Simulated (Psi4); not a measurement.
# GaBH3ClO (SMILES O[B](Cl)[GaH2]): B2PLYP/6-31G(d) (density fitting for correlation, spherical functions)

What is the vertical ionisation energy of GaBH3ClO at B2PLYP/6-31G* (density fitting for correlation, spherical functions)? 

The results are computed with Psi4 1.11.

## 1. The molecule

GaBH3ClO: 7 atoms, total charge 0, spin state singlet. As SMILES, `O[B](Cl)[GaH2]`. The shape is that of a PBE0-D4/def2-TZVP optimisation. This is one conformer, not always the lowest.

Bond lengths: O1–B2 1.344 Å, B2–Cl3 1.789 Å, B2–Ga4 2.095 Å, O1–H5 0.965 Å, Ga4–H6 1.572 Å, Ga4–H7 1.572 Å. Angles: O1–B2–Cl3 118.4°, O1–B2–Ga4 123.4°, Cl3–B2–Ga4 118.3°, B2–O1–H5 114.1°, B2–Ga4–H6 121.3°, B2–Ga4–H7 121.3°, H6–Ga4–H7 117.4°.

## 2. The energy at B2PLYP/6-31G(d) (density fitting for correlation, spherical functions)

input.json reads:

```json
{
  "schema_name": "qcschema_input",
  "schema_version": 1,
  "molecule": {
    "schema_name": "qcschema_molecule",
    "schema_version": 2,
    "symbols": ["O", "B", "Cl", "Ga", "H", "H", "H"],
    "geometry": [-1.59776344, -2.32266238, 1.75196509, -0.06028226, -1.2564789, 0.0338261, 1.69886379, -3.2809425, -2.02295182, 0.38248057, 2.65733288, -0.36055974, -1.60796796, -4.14662604, 1.7119029, -1.30636767, 4.21881357, -2.24140416, 2.49065903, 4.13075234, 1.12722163],
    "molecular_charge": 0,
    "molecular_multiplicity": 1,
    "fix_symmetry": "c1",
    "fix_com": true,
    "fix_orientation": true
  },
  "driver": "energy",
  "model": {
    "method": "b2plyp",
    "basis": "6-31G*"
  },
  "keywords": {
    "reference": "rks",
    "puream": true,
    "e_convergence": 1e-09,
    "d_convergence": 1e-08,
    "scf_type": "pk",
    "dft_radial_points": 99,
    "dft_spherical_points": 590,
    "num_frozen_docc": 16
  }
}
```

Started as:

```console
$ psi4 --qcschema input.json -n 1 --memory 2200MB
```

stdout:

```text
[...]
  Running in c1 symmetry.
[...]
  Nuclear repulsion =  275.852652696018652
[...]
  Multiplicity = 1
[...]
  Nalpha       = 32
  Nbeta        = 32
[...]
    Number of basis functions: 84
[...]
   @RKS iter   1: -2484.04732530387810   -2.30359e+00   3.36976e-02 ADIIS/DIIS
[...]
   @RKS iter  13: -2485.87123319982265   -1.36424e-11   6.38126e-09 DIIS
[...]
    Orbital Energies [Eh]
    ---------------------
    Doubly Occupied:
       1A   -375.185405     2A   -102.901206     3A    -46.890280
       4A    -41.469658     5A    -41.466081     6A    -41.465813
       7A    -19.782083     8A     -9.913728     9A     -7.552040
      10A     -7.548443    11A     -7.547775    12A     -7.182092
      13A     -5.892628    14A     -4.100757    15A     -4.091320
      16A     -4.090370    17A     -1.200348    18A     -0.989845
      19A     -0.985227    20A     -0.984871    21A     -0.979586
      22A     -0.978705    23A     -0.949070    24A     -0.672039
      25A     -0.549407    26A     -0.523401    27A     -0.471133
      28A     -0.463757    29A     -0.392253    30A     -0.391550
      31A     -0.352191    32A     -0.317052
[...]
  @RKS Final Energy: -2485.87123319982265
   => Energetics <=
    Nuclear Repulsion Energy =            275.8526526960186516
    One-Electron Energy =               -4007.3473318155120069
    Two-Electron Energy =                1301.4014575243102172
    DFT Exchange-Correlation Energy =     -55.7780116046392678
    Empirical Dispersion Energy =           0.0000000000000000
    VV10 Nonlocal Energy =                  0.0000000000000000
    Total Energy =                      -2485.8712331998226546
[...]
 Multipole Moments:
 ------------------------------------------------------------------------------------
     Multipole            Electronic (a.u.)      Nuclear  (a.u.)        Total (a.u.)
 ------------------------------------------------------------------------------------
 L = 1.  Multiply by 2.5417464519 to convert [e a0] to [Debye]
 Dipole X            :        -27.5042514           27.2303867           -0.2738647
 Dipole Y            :         -6.3876422            5.9405431           -0.4470991
 Dipole Z            :         31.0837073          -30.7849613            0.2987460
 Magnitude           :                                                    0.6034473
[...]
```

The result, in JSON:

```text
{
 "driver": "energy",
 "model": {
  "method": "b2plyp",
  "basis": "6-31G*"
 },
 "success": true,
 "return_result": -2486.0757674745855,
 "properties": {
  "calcinfo_nbasis": 84,
  "calcinfo_nmo": 84,
  "calcinfo_nalpha": 32,
  "calcinfo_nbeta": 32,
  "calcinfo_natom": 7,
  "nuclear_repulsion_energy": 275.85265269601865,
  "return_energy": -2486.0757674745855,
  "scf_one_electron_energy": -4007.347331815512,
  "scf_two_electron_energy": 1301.4014575243102,
  "scf_xc_energy": -55.77801160463927,
  "scf_dipole_moment": [-0.27386470355767756, -0.4470990704357778, 0.2987459825347578],
  "scf_total_energy": -2485.8712331998227,
  "scf_iterations": 13
 }
}
```

It took 13 s on 1 thread of AMD EPYC 7R43 (Zen 3), shared host; peak memory 1 GiB.

## 3. The doublet cation

bclgah3o.xyz reads:

```xyz
7
BClGaH3O
O     -0.845500    -1.229100     0.927100
B     -0.031900    -0.664900     0.017900
Cl     0.899000    -1.736200    -1.070500
Ga     0.202400     1.406200    -0.190800
H     -0.850900    -2.194300     0.905900
H     -0.691300     2.232500    -1.186100
H      1.318000     2.185900     0.596500
```

bclgah3o_ase.py reads:

```python
import numpy as np
from ase.calculators.psi4 import Psi4
from ase.io import read

mol = read('bclgah3o.xyz')
calc = Psi4(atoms=mol, method='b2plyp', basis='6-31G*', memory='2200MB', num_threads=1, charge=1, multiplicity=2, label='bclgah3o', reference='uks')
calc.psi4.set_options({'puream': True, 'e_convergence': 1e-09, 'd_convergence': 1e-08, 'scf_type': 'pk', 'dft_radial_points': 99, 'dft_spherical_points': 590, 'num_frozen_docc': 16, 'maxiter': 100})
mol.calc = calc

print(f'energy: {mol.get_potential_energy():.6f} eV')
```

Started as:

```console
$ python bclgah3o_ase.py
```

bclgah3o.dat:

```text
[...]
  Running in c1 symmetry.
[...]
  Nuclear repulsion =  275.852652829301860
[...]
  Multiplicity = 2
[...]
  Nalpha       = 32
  Nbeta        = 31
[...]
    Number of basis functions: 84
[...]
   @UKS iter   1: -2483.60708025629538   -1.86334e+00   3.37881e-02 DIIS/ADIIS
[...]
   @UKS iter  18: -2485.51626194411847   -1.36424e-12   9.88679e-09 DIIS
[...]
   @S^2 Observed:                7.605719219E-01
[...]
    Orbital Energies [Eh]
    ---------------------
    Alpha Occupied:
       1A   -375.446133     2A   -103.139912     3A    -47.149992
       4A    -41.728677     5A    -41.727432     6A    -41.725149
       7A    -20.001767     8A    -10.149842     9A     -7.791699
      10A     -7.783776    11A     -7.782883    12A     -7.457324
      13A     -6.152865    14A     -4.357974    15A     -4.356691
      16A     -4.348322    17A     -1.417040    18A     -1.250740
      19A     -1.247148    20A     -1.241548    21A     -1.240038
      22A     -1.240023    23A     -1.181163    24A     -0.902737
      25A     -0.790856    26A     -0.760251    27A     -0.692667
      28A     -0.686430    29A     -0.616473    30A     -0.605721
      31A     -0.589541    32A     -0.582556
[...]
  @UKS Final Energy: -2485.51626194411847
   => Energetics <=
    Nuclear Repulsion Energy =            275.8526528293018600
    One-Electron Energy =               -3991.8257744661868855
    Two-Electron Energy =                1286.0710039278569639
    DFT Exchange-Correlation Energy =     -55.6141442350906203
    Empirical Dispersion Energy =           0.0000000000000000
    VV10 Nonlocal Energy =                  0.0000000000000000
    Total Energy =                      -2485.5162619441184688
  UHF NO Occupations:
  HONO-2 :   30  A 1.9984616
  HONO-1 :   31  A 1.9976359
[...]
 Multipole Moments:
 ------------------------------------------------------------------------------------
     Multipole            Electronic (a.u.)      Nuclear  (a.u.)        Total (a.u.)
 ------------------------------------------------------------------------------------
 L = 1.  Multiply by 2.5417464519 to convert [e a0] to [Debye]
 Dipole X            :          0.7897961           -1.0240106           -0.2342145
 Dipole Y            :          4.2301663           -4.4198564           -0.1896902
 Dipole Z            :         -0.7789227            1.0399872            0.2610645
 Magnitude           :                                                    0.3987398
[...]
```

The script printed:

```text
energy: -67639.875225 eV
```

Run time: 26 s. Hardware: 1 thread of AMD EPYC 7R43 (Zen 3), shared host; peak memory 1.1 GiB.

## 4. What came out

Level: B2PLYP/6-31G* (density fitting for correlation, spherical functions), 16 core orbitals frozen.

| quantity | value |
| --- | --- |
| singlet GaBH3ClO: total energy | -2486.07577 Eh |
| singlet GaBH3ClO: HOMO energy (SCF part's orbitals) | -8.63 eV |
| singlet GaBH3ClO: LUMO energy (SCF part's orbitals) | -0.69 eV |
| singlet GaBH3ClO: HOMO–LUMO gap (SCF part's orbitals) | 7.93 eV |
| doublet cation: total energy | -2485.71959 Eh |
| doublet cation: HOMO energy (SCF part's orbitals) (highest over α and β) | -15.18 eV |
| doublet cation: LUMO energy (SCF part's orbitals) (lowest over α and β) | -10.69 eV |
| doublet cation: ⟨S²⟩ | 0.761 |
| vertical ionisation energy (to the doublet cation) | 9.692 eV |

In words: The vertical ionisation energy comes to 9.69 eV (935 kJ/mol). The negative HOMO energy of the first species, 8.63 eV, lies 1.06 eV below that difference.
